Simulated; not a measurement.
# Rf²⁺ in [Hg] 5f14 6p4 7s2 7p2: an all-electron calculation

Wanted: eigenvalues, radial structure and energy terms of the rutherfordium ion Rf2+.

Program: a radial shooting solver on a logarithmic mesh, Libxc functionals. Level of theory: Dirac Kohn-Sham, Wu-Cohen GGA, spin-unpolarised, spherical densities, finite nucleus; open shells fill j = l - 1/2 first. These are calculated values, not measurements, unless marked.

**1. The atom as given**

* element: rutherfordium (Z = 104)
* charge: +2
* electrons: 102
* configuration: [Hg] 5f14 6p4 7s2 7p2
* nuclear rms radius: 5.9532 fm

In the logs a row gives level, spin channel, occupation and eigenvalue; Etot, Ekin, Encl (electron-nucleus), Eh (Hartree) and Exc are energies, all in hartree; err is the last residual, it the number of iterations.

**2. Self-consistent calculation**

Input:

```text
Z 104
configuration [Hg] 5f14 6p4 7s2 7p2
relativity Dirac
functional wc,pbe
spin unpolarised
j_filling energy
nucleus finite rms 5.9532 fm
c 137.035999084
```

Log:

```text
1s1/2   1   2.0000       -5774.78942564
2s1/2   1   2.0000       -1133.82226322
2p1/2   1   2.0000       -1100.54386772
2p3/2   1   4.0000        -836.24227394
3s1/2   1   2.0000        -297.78865215
3p1/2   1   2.0000        -281.96669729
3p3/2   1   4.0000        -219.15833021
3d3/2   1   4.0000        -194.28119248
3d5/2   1   6.0000        -182.61262003
4s1/2   1   2.0000         -81.91736591
4p1/2   1   2.0000         -74.40284462
4p3/2   1   4.0000         -57.05549564
4d3/2   1   4.0000         -45.24125555
4d5/2   1   6.0000         -42.23973662
4f5/2   1   6.0000         -26.67321056
4f7/2   1   8.0000         -25.82042440
5s1/2   1   2.0000         -20.22615383
5p1/2   1   2.0000         -17.02913278
5p3/2   1   4.0000         -12.37687537
5d3/2   1   4.0000          -7.70592497
5d5/2   1   6.0000          -7.02684526
5f5/2   1   6.0000          -1.78542945
5f7/2   1   8.0000          -1.67286634
6s1/2   1   2.0000          -3.89871601
6p1/2   1   2.0000          -2.88110517
6p3/2   1   2.0000          -2.07057180
7s1/2   1   2.0000          -0.89852327
7p1/2   1   2.0000          -0.66031684
7p3/2   1   0.0000          -0.53427182
Etot -38707.428026983616
Ekin 51346.353020432434
Encl -103491.23633733066
Eh 14039.76371182216
Exc -602.3084219075538
err 1.6048378327829905e-09
it 16
```

**3. Orbitals and density**

Radial moments (bohr):

| level | occupation | energy (eV) | <r> | outermost maximum (interpolated) | 90 % within | nodes |
| --- | --- | --- | --- | --- | --- | --- |
| 1s1/2 | 2 | -157140 | 0.01125 | 0.00636 | 0.0212 | 0 |
| 2s1/2 | 2 | -30853 | 0.04626 | 0.0398 | 0.0741 | 1 |
| 2p1/2 | 2 | -29947 | 0.03662 | 0.0271 | 0.0632 | 0 |
| 2p3/2 | 4 | -22755 | 0.04863 | 0.0378 | 0.0792 | 0 |
| 3s1/2 | 2 | -8103.2 | 0.1214 | 0.113 | 0.180 | 2 |
| 3p1/2 | 2 | -7672.7 | 0.1130 | 0.104 | 0.172 | 1 |
| 3p3/2 | 4 | -5963.6 | 0.1344 | 0.125 | 0.202 | 1 |
| 3d3/2 | 4 | -5286.7 | 0.1151 | 0.0949 | 0.179 | 0 |
| 3d5/2 | 6 | -4969.1 | 0.1211 | 0.100 | 0.187 | 0 |
| 4s1/2 | 2 | -2229.1 | 0.2613 | 0.251 | 0.374 | 3 |
| 4p1/2 | 2 | -2024.6 | 0.2575 | 0.246 | 0.374 | 2 |
| 4p3/2 | 4 | -1552.6 | 0.2977 | 0.285 | 0.429 | 2 |
| 4d3/2 | 4 | -1231.1 | 0.2904 | 0.271 | 0.429 | 1 |
| 4d5/2 | 6 | -1149.4 | 0.3016 | 0.281 | 0.444 | 1 |
| 4f5/2 | 6 | -725.82 | 0.2826 | 0.233 | 0.433 | 0 |
| 4f7/2 | 8 | -702.61 | 0.2879 | 0.237 | 0.440 | 0 |
| 5s1/2 | 2 | -550.38 | 0.5260 | 0.506 | 0.741 | 4 |
| 5p1/2 | 2 | -463.39 | 0.5390 | 0.514 | 0.766 | 3 |
| 5p3/2 | 4 | -336.79 | 0.6224 | 0.591 | 0.884 | 3 |
| 5d3/2 | 4 | -209.69 | 0.6731 | 0.620 | 0.975 | 2 |
| 5d5/2 | 6 | -191.21 | 0.7006 | 0.643 | 1.02 | 2 |
| 6s1/2 | 2 | -106.09 | 1.131 | 1.05 | 1.60 | 5 |
| 6p1/2 | 2 | -78.399 | 1.233 | 1.12 | 1.76 | 4 |
| 6p3/2 | 2 | -56.343 | 1.469 | 1.32 | 2.10 | 4 |
| 5f5/2 | 6 | -48.584 | 0.9091 | 0.735 | 1.41 | 1 |
| 5f7/2 | 8 | -45.521 | 0.9340 | 0.750 | 1.45 | 1 |
| 7s1/2 | 2 | -24.450 | 2.636 | 2.42 | 3.72 | 6 |
| 7p1/2 | 2 | -17.968 | 3.028 | 2.76 | 4.30 | 5 |
| 7p3/2 | 0 | -14.538 | 3.508 | 3.22 | 4.98 | 5 |

Radial density 4πr²ρ:

| r (bohr) | 4πr²ρ (e/bohr) |
| --- | --- |
| 0.000566 | 23.49 |
| 0.000914 | 41.71 |
| 0.00147 | 69.57 |
| 0.00237 | 108.4 |
| 0.00383 | 150.2 |
| 0.00618 | 174.9 |
| 0.00991 | 165.2 |
| 0.0160 | 150.8 |
| 0.0259 | 188.4 |
| 0.0418 | 199.2 |
| 0.0676 | 173.1 |
| 0.108 | 203.5 |
| 0.175 | 138.1 |
| 0.283 | 140.8 |
| 0.458 | 59.25 |
| 0.734 | 48.17 |
| 1.19 | 17.66 |
| 1.92 | 3.597 |
| 3.10 | 1.680 |
| 4.96 | 0.1548 |

Radial Coulomb (F) and exchange (G) integrals, eV:

| integral | shells | value |
| --- | --- | --- |
| F0 | 7p1/2, 7p1/2 | 8.087 |
| F2 | 7p1/2, 7p1/2 | 4.497 |
| F0 | 7p1/2, 7s1/2 | 8.602 |
| G1 | 7p1/2, 7s1/2 | 5.790 |
| F0 | 7p1/2, 5f7/2 | 10.307 |
| F2 | 7p1/2, 5f7/2 | 2.067 |
| G2 | 7p1/2, 5f7/2 | 0.531 |
| G4 | 7p1/2, 5f7/2 | 0.484 |
| F0 | 7p1/2, 5f5/2 | 10.329 |
| F2 | 7p1/2, 5f5/2 | 2.012 |

X-ray form factor f at sin θ/λ (1/Å): 0.05: 100.71, 0.15: 93.03, 0.25: 84.05, 0.4: 71.23, 0.6: 57.19, 1: 40.98, 1.5: 29.73.

**4. Results**

```
                        quantity                   value
                    total energy     -38707.4280 hartree
exchange-correlation share of it                  1.56 %
                            −T/E                  1.3265
          highest occupied level       7p1/2, -17.968 eV
    most extended occupied level  7p1/2, <r> = 3.03 bohr
 radius at density 0.001 e/bohr³               4.61 bohr
    maxima of the radial density                       5
```

**Reading.** 7 principal shells are occupied and 5 maxima appear in the radial density; where shells overlap, one shows as a shoulder or not at all. Relativity lifts −T/E to 1.327. This is not the tabulated ground configuration, so its levels and sizes aren't those of the ground state, and no measured value stands beside it.

The run behind this needed 0.29 s (wall time) on one thread (processor not recorded).
